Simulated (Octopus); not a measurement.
# A workflow on CH3FSn (SMILES [CH3][Sn][F]), part 4 of 4

Octopus 16.4. Earlier steps stand in the parts before.

## Step 5: Energy and forces at PZ81 LDA (scalar, in the pseudopotentials, pseudodojo_pbe potentials, box margin 4 angstrom, extra states 0, grid spacing 0.150022 angstrom, mix field default) (run 6)

Run with:

```console
$ OMP_NUM_THREADS=1 octopus > gs.log
```

Output:

```text
Version                : 16.4
************************** Calculation Mode **************************
Input: [CalculationMode = gs]
Input: [SpinComponents = unpolarized]
******************************* Space ********************************
Octopus will run in 3 dimension(s).
Octopus will treat the system as periodic in 0 dimension(s).
Input: [AllElectronType = no]
Input: [PseudopotentialSet = pseudodojo_pbe]
Reading Coordinates from Coordinates block
****************************** Species *******************************
  Species 'C'
    type             : pseudopotential
    file format      : UPF2
    valence charge   : 4.0
    atomic number    :   6
    form on file     : kleinman-bylander
    lmax             : 1
    llocal           : -1
    projectors per l : 2
    total projectors : 4
    application form : kleinman-bylander
    orbitals         :  4
    bound orbitals   :  4
  Species 'Sn'
    type             : pseudopotential
    file format      : UPF2
    valence charge   : 14.0
    atomic number    :  50
    form on file     : kleinman-bylander
    lmax             : 2
    llocal           : -1
    projectors per l : 2
    total projectors : 6
    application form : kleinman-bylander
    orbitals         :  9
    bound orbitals   :  9
  Species 'F'
    type             : pseudopotential
    file format      : UPF2
    valence charge   : 7.0
    atomic number    :   9
    form on file     : kleinman-bylander
    lmax             : 2
    llocal           : -1
    projectors per l : 2
    total projectors : 6
    application form : kleinman-bylander
    orbitals         :  4
    bound orbitals   :  4
  Species 'H'
    type             : pseudopotential
    file format      : UPF2
    valence charge   : 1.0
    atomic number    :   1
    form on file     : kleinman-bylander
    lmax             : 1
    llocal           : -1
    projectors per l : 2
    total projectors : 4
    application form : kleinman-bylander
    orbitals         :  1
    bound orbitals   :  1
***************************** Symmetries *****************************
Symmetry elements :
Symmetry group    : C1
Input: [CurvMethod = curv_affine]
Input: [DerivativesStencil = stencil_star]
Input: [SmearingFunction = semiconducting]
Input: [SymmetrizeDensity = no]
******************************* States *******************************
Total electronic charge  =       28.000
Number of states         =       14
States block-size        =        4
************************** Parallelization ***************************
Info: Octopus will run in *serial*
******************************** Grid ********************************
Simulation Box:
  Type = minimum
  Radius  [A] =   4.000
Main mesh:
  Spacing [A] = ( 0.150, 0.150, 0.150)    volume/point [A^3] =      0.00338
  # inner mesh =     170094
  # total mesh =     227545
  Grid Cutoff [eV] =  1670.760704    Grid Cutoff [Ry] =   122.798658
Input: [StatesPack = yes]
** Warning:
**   The XCFunctional that you selected does not match the one used
**   to generate the pseudopotentials.
Input: [StatesOrthogonalization = cholesky_serial]
**************************** Theory Level ****************************
Input: [TheoryLevel = kohn_sham]
Exchange-correlation:
  Exchange
    Slater exchange (LDA)
  Correlation
    Perdew & Zunger (Modified) (LDA)
****************************** Hartree *******************************
Input: [DressedOrbitals = no]
The chosen Poisson solver is 'interpolating scaling functions'
Input: [FilterPotentials = filter_BSB]
Info: Pseudopotential for C
  Radii for localized parts:
    local part     =  1.1 A
    non-local part =  2.1 A
    orbitals       =  4.8 A
Info: Pseudopotential for Sn
  Radii for localized parts:
    local part     =  1.5 A
    non-local part =  2.0 A
    orbitals       =  6.2 A
Info: Pseudopotential for F
  Radii for localized parts:
    local part     =  1.2 A
    non-local part =  2.2 A
    orbitals       =  3.5 A
Info: Pseudopotential for H
  Radii for localized parts:
    local part     =  1.0 A
    non-local part =  2.0 A
    orbitals       =  4.6 A
Input: [RelativisticCorrection = non_relativistic]
Input: [DFTULevel = dft_u_none]
Input: [MagneticConstrain = 0]
****************** Approximate memory requirements *******************
Mesh
  global  :       1.7 MiB
  local   :       6.9 MiB
  total   :       8.7 MiB
States
  real    :      24.3 MiB (par_kpoints + par_states + par_domains)
  complex :      48.6 MiB (par_kpoints + par_states + par_domains)
Info: Generating external potential
      done.
Input: [InteractionTiming = timing_exact]
Info: Octopus initialization completed.
Info: Starting calculation mode.
Info: Allocating ground state wave-functions
      Block       1 contains       4 states:       1 -       4
      Block       2 contains       4 states:       5 -       8
      Block       3 contains       4 states:       9 -      12
      Block       4 contains       2 states:      13 -      14
Info: Ground-state allocation done.
Info: Could not find 'restart/gs' directory for restart.
Info: No restart information will be read.
** Warning:
**   Unable to read wavefunctions.
**   Starting from scratch!
**************************** Eigensolver *****************************
Input: [Eigensolver = cg]
Input: [Preconditioner = pre_filter]
Input: [PreconditionerFilterFactor = 0.5000]
Input: [SubspaceDiagonalization = standard]
Input: [MixField = potential] (what to mix during SCF cycles)
Input: [MixingScheme = broyden]
Info: Mixing uses    4 steps and restarts after   20 steps.
Input: [LCAOStart = lcao_states]
Input: [LCAOScaleFactor = 1.000]
Input: [LCAOMaximumOrbitalRadius = 10.58 A]
Info: Double-precision storage for     6 extra orbitals will be allocated.
Info: Unnormalized total charge =     27.991072
Info: Renormalized total charge =     28.000000
Info: Setting up Hamiltonian.
Info: Performing initial LCAO calculation with     20 orbitals.
Info: Getting Hamiltonian matrix elements.
Eigenvalues [eV]
 #st  Spin   Eigenvalue      Occupation
   1   --   -31.424950       2.000000
   2   --   -26.039864       2.000000
   3   --   -25.927741       2.000000
   4   --   -25.864158       2.000000
   5   --   -25.823293       2.000000
   6   --   -25.713784       2.000000
   7   --   -20.960038       2.000000
   8   --   -14.055449       2.000000
   9   --   -13.524320       2.000000
  10   --   -13.435145       2.000000
  11   --   -12.219161       2.000000
  12   --   -12.147910       2.000000
  13   --   -11.419521       2.000000
  14   --    -7.693939       2.000000
Info: Ground-state restart information will be written to 'restart/gs'.
Info: SCF using real wavefunctions.
Info: Starting SCF iteration.
*********************** SCF CYCLE ITER #    1 ************************
 etot  = -3.13808238E+03 abs_ev   =  6.89E+00 rel_ev   =  1.28E-02
 ediff =        1.15E+02 abs_dens =  3.95E+00 rel_dens =  1.41E-01
Converged eigenvectors: 0
#  State  Eigenvalue [eV]  Occupation    Error
      1      -31.468280    2.000000   ( 1.8E-02)
      2      -26.070249    2.000000   ( 1.6E-02)
      3      -25.942583    2.000000   ( 1.4E-02)
      4      -25.875085    2.000000   ( 1.1E-02)
      5      -25.834915    2.000000   ( 1.3E-02)
      6      -25.725526    2.000000   ( 1.1E-02)
      7      -21.788674    2.000000   ( 1.2E-01)
      8      -14.469696    2.000000   ( 8.5E-02)
      9      -14.282406    2.000000   ( 9.6E-02)
     10      -14.137282    2.000000   ( 8.4E-02)
     11      -12.332177    2.000000   ( 3.2E-02)
     12      -12.222190    2.000000   ( 2.6E-02)
     13      -11.644437    2.000000   ( 4.8E-02)
     14       -7.901854    2.000000   ( 6.2E-02)
                                                                     ^
*********************** SCF CYCLE ITER #    2 ************************
 etot  = -3.06360089E+03 abs_ev   =  3.73E+01 rel_ev   =  7.44E-02
 ediff =        2.74E+00 abs_dens =  1.36E+00 rel_dens =  4.85E-02
Converged eigenvectors: 0
#  State  Eigenvalue [eV]  Occupation    Error
      1      -28.967535    2.000000   ( 3.2E-02)
      2      -26.455937    2.000000   ( 1.6E-02)
      3      -26.432434    2.000000   ( 3.6E-03)
      4      -26.374037    2.000000   ( 3.4E-03)
      5      -26.345058    2.000000   ( 4.0E-03)
      6      -25.942640    2.000000   ( 9.6E-03)
      7      -18.800998    2.000000   ( 2.3E-02)
      8      -12.682038    2.000000   ( 7.1E-02)
      9      -11.639055    2.000000   ( 6.7E-02)
     10      -11.522239    2.000000   ( 2.1E-02)
     11       -9.856190    2.000000   ( 2.4E-02)
     12       -9.697463    2.000000   ( 2.4E-02)
     13       -9.419892    2.000000   ( 3.2E-02)
     14       -6.887103    2.000000   ( 2.1E-02)
                                                                     ^
[eigenvalue tables of the cycles between left out]
*********************** SCF CYCLE ITER #    3 ************************
 etot  = -3.01504620E+03 abs_ev   =  2.31E+01 rel_ev   =  4.81E-02
 ediff =        1.78E+00 abs_dens =  9.53E-01 rel_dens =  3.40E-02
*********************** SCF CYCLE ITER #    4 ************************
 etot  = -3.02532259E+03 abs_ev   =  2.00E+00 rel_ev   =  4.17E-03
 ediff =        3.78E-01 abs_dens =  3.19E-01 rel_dens =  1.14E-02
*********************** SCF CYCLE ITER #    5 ************************
 etot  = -3.01543129E+03 abs_ev   =  8.69E+00 rel_ev   =  1.84E-02
 ediff =        3.63E-01 abs_dens =  1.31E-01 rel_dens =  4.67E-03
*********************** SCF CYCLE ITER #    6 ************************
 etot  = -3.01385537E+03 abs_ev   =  2.61E-01 rel_ev   =  5.52E-04
 ediff =        5.79E-02 abs_dens =  6.26E-02 rel_dens =  2.24E-03
*********************** SCF CYCLE ITER #    7 ************************
 etot  = -3.01456418E+03 abs_ev   =  5.68E-01 rel_ev   =  1.20E-03
 ediff =        2.60E-02 abs_dens =  1.72E-02 rel_dens =  6.14E-04
*********************** SCF CYCLE ITER #    8 ************************
 etot  = -3.01455536E+03 abs_ev   =  5.64E-02 rel_ev   =  1.19E-04
 ediff =        3.24E-04 abs_dens =  3.44E-03 rel_dens =  1.23E-04
*********************** SCF CYCLE ITER #    9 ************************
 etot  = -3.01464344E+03 abs_ev   =  5.33E-02 rel_ev   =  1.13E-04
 ediff =        3.24E-03 abs_dens =  1.70E-03 rel_dens =  6.07E-05
*********************** SCF CYCLE ITER #   10 ************************
 etot  = -3.01470302E+03 abs_ev   =  5.91E-02 rel_ev   =  1.25E-04
 ediff =        2.19E-03 abs_dens =  9.52E-04 rel_dens =  3.40E-05
*********************** SCF CYCLE ITER #   11 ************************
 etot  = -3.01468450E+03 abs_ev   =  1.28E-02 rel_ev   =  2.71E-05
 ediff =        6.81E-04 abs_dens =  3.42E-04 rel_dens =  1.22E-05
*********************** SCF CYCLE ITER #   12 ************************
 etot  = -3.01468274E+03 abs_ev   =  2.98E-03 rel_ev   =  6.29E-06
 ediff =        6.43E-05 abs_dens =  1.73E-04 rel_dens =  6.20E-06
*********************** SCF CYCLE ITER #   13 ************************
 etot  = -3.01468021E+03 abs_ev   =  2.61E-03 rel_ev   =  5.52E-06
 ediff =        9.33E-05 abs_dens =  1.29E-04 rel_dens =  4.60E-06
*********************** SCF CYCLE ITER #   14 ************************
 etot  = -3.01467932E+03 abs_ev   =  8.18E-05 rel_ev   =  1.73E-07
 ediff =        3.25E-05 abs_dens =  3.46E-05 rel_dens =  1.24E-06
*********************** SCF CYCLE ITER #   15 ************************
 etot  = -3.01468057E+03 abs_ev   =  8.72E-04 rel_ev   =  1.84E-06
 ediff =        4.59E-05 abs_dens =  2.55E-05 rel_dens =  9.10E-07
Converged eigenvectors: 0
#  State  Eigenvalue [eV]  Occupation    Error
      1      -28.056918    2.000000   ( 6.0E-07)
      2      -25.967854    2.000000   ( 2.9E-06)
      3      -25.912376    2.000000   ( 1.2E-06)
      4      -25.815749    2.000000   ( 1.3E-06)
      5      -25.635817    2.000000   ( 2.4E-06)
      6      -25.226459    2.000000   ( 2.8E-06)
      7      -16.916537    2.000000   ( 1.6E-06)
      8      -11.786998    2.000000   ( 5.3E-07)
      9       -9.822190    2.000000   ( 3.9E-07)
     10       -9.764972    2.000000   ( 7.0E-07)
     11       -8.781814    2.000000   ( 3.9E-07)
     12       -8.754309    2.000000   ( 2.0E-06)
     13       -8.400863    2.000000   ( 4.1E-07)
     14       -5.746537    2.000000   ( 2.0E-06)
                                                                     ^
*********************** SCF CYCLE ITER #   16 ************************
 etot  = -3.01468044E+03 abs_ev   =  1.85E-04 rel_ev   =  3.92E-07
 ediff =        4.73E-06 abs_dens =  3.73E-06 rel_dens =  1.33E-07
Converged eigenvectors: 0
#  State  Eigenvalue [eV]  Occupation    Error
      1      -28.056912    2.000000   ( 1.1E-07)
      2      -25.967846    2.000000   ( 7.6E-07)
      3      -25.912368    2.000000   ( 3.8E-07)
      4      -25.815740    2.000000   ( 6.7E-07)
      5      -25.635808    2.000000   ( 1.7E-06)
      6      -25.226451    2.000000   ( 5.3E-07)
      7      -16.916531    2.000000   ( 9.5E-07)
      8      -11.786992    2.000000   ( 1.1E-07)
      9       -9.822184    2.000000   ( 1.5E-07)
     10       -9.764966    2.000000   ( 2.3E-07)
     11       -8.781808    2.000000   ( 1.1E-07)
     12       -8.754304    2.000000   ( 1.7E-07)
     13       -8.400857    2.000000   ( 2.0E-07)
     14       -5.746532    2.000000   ( 8.0E-07)
                                                                     ^
Info: SCF converged in   16 iterations
** Warning:
**   Some of the states are not fully converged!
Info: Number of matrix-vector products:       3166
Octopus emitted 3 warnings.
```

It took 59 s on 1 thread of Intel Xeon Platinum 8488C (Sapphire Rapids), shared host; peak memory 0.19 GiB.

## Step 6: Overview of the runs

```csv
run,level,potential filter,grid spacing,energy (Eh),dipole moment (D),HOMO energy (eV),wall time
1,"PZ81 LDA (scalar, in the pseudopotentials, pseudodojo_pbe potentials, box margin 4 angstrom, extra states 0, grid spacing 0.195 angstrom, mix field default)",filter_none,0.195,-110.930612,2.71,-5.73,16 s
2,"PZ81 LDA (scalar, in the pseudopotentials, pseudodojo_pbe potentials, box margin 4 angstrom, extra states 0, grid spacing 0.195002 angstrom, mix field default)",filter_TS,0.195002,-110.945056,2.71,-5.75,17 s
3,"PZ81 LDA (scalar, in the pseudopotentials, pseudodojo_pbe potentials, box margin 4 angstrom, extra states 0, grid spacing 0.195 angstrom, mix field default)",filter_BSB,0.195,-110.745929,2.65,-5.73,26 s
4,"PZ81 LDA (scalar, in the pseudopotentials, pseudodojo_pbe potentials, box margin 4 angstrom, extra states 0, grid spacing 0.150022 angstrom, mix field default)",filter_none,0.150022,-110.793949,2.70,-5.75,50 s
5,"PZ81 LDA (scalar, in the pseudopotentials, pseudodojo_pbe potentials, box margin 4 angstrom, extra states 0, grid spacing 0.15 angstrom, mix field default)",filter_TS,0.15,-110.792771,2.70,-5.75,52 s
6,"PZ81 LDA (scalar, in the pseudopotentials, pseudodojo_pbe potentials, box margin 4 angstrom, extra states 0, grid spacing 0.150022 angstrom, mix field default)",filter_BSB,0.150022,-110.787449,2.69,-5.75,59 s
```

## Step 7: Outcome

What follows sums up all 4 parts.

| quantity | value |
| --- | --- |
| run 6, PZ81 LDA: total energy | -110.78745 Eh |
| run 6, PZ81 LDA: dipole moment | 2.69 D |
| run 6, PZ81 LDA: HOMO energy | -5.75 eV |

Over the runs the total energy spans 5.419 eV. All runs together took 3.7 min, the longest 59 s.
